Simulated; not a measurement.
# MoP2: the cost of one run

Program: an electronic-structure code. Level of theory: DFT PBE+D3(BJ), scalar-relativistic, plane waves, PAW. These are calculated values, not measurements.

## Step 1: The structure to begin with

It takes space group R-3m (No. 166, trigonal). The conventional cell has a = 3.525 Å, b = 3.525 Å, c = 16.694 Å, α = 90.00°, β = 90.00°, γ = 120.00°. Mo (site symmetry -3m) is surrounded by 6 P at 2.50 Å. Around P (site symmetry 3m) lie 3 Mo at 2.50 Å.

As a file:

```
Mo P
1.0
     1.76250    1.01758    5.56482
    -1.76250    1.01758    5.56482
     0.00000   -2.03516    5.56482
Mo P
1 2
Direct
  0.00000 0.00000 0.00000
  0.75364 0.75364 0.75364
  0.24636 0.24636 0.24636
```

A structure generator made this guess: close-packed anion layers stacked AB|C, with sites between them filled layer by layer (R-3m, No. 166). Lengths come from tabulated atomic sizes and are only a guess.

## Step 2: Probe: one point on a coarse mesh

The input, input.yaml:

```yaml
crystal:
  lattice:
    - [1.7625, 1.01757985, 5.5648211]
    - [-1.7625, 1.01757985, 5.5648211]
    - [0.0, -2.0351597, 5.5648211]
  atoms:
    - { symbol: Mo, position: [0.0, 0.0, 0.0] }
    - { symbol: P, position: [0.75363792, 0.75363792, 0.75363792] }
    - { symbol: P, position: [0.24636208, 0.24636208, 0.24636208] }
basis:
  ecutwfc: 420
kpoints:
  mp_grid: { grid: [6, 6, 6] }
hamiltonian:
  xc: pbe
  dispersion: d3bj
scf:
  occupations: { method: gaussian, width: 0.1 }
  lower_state_search: "off"
output:
  forces: true
  stress: true
  eigenvalues: true
```

Launch:

```
> dft run input.yaml --threads 1 --pin off --max-ram 2048MiB --backend cpu --events-out ev --progress --plain --runs-dir out
```

What time and memory should one allow on 1 thread of Intel Xeon Platinum 8175M at 2.50GHz (Skylake/Cascade Lake), shared host?

About 3.1 s, with a peak of 0.47 GiB.
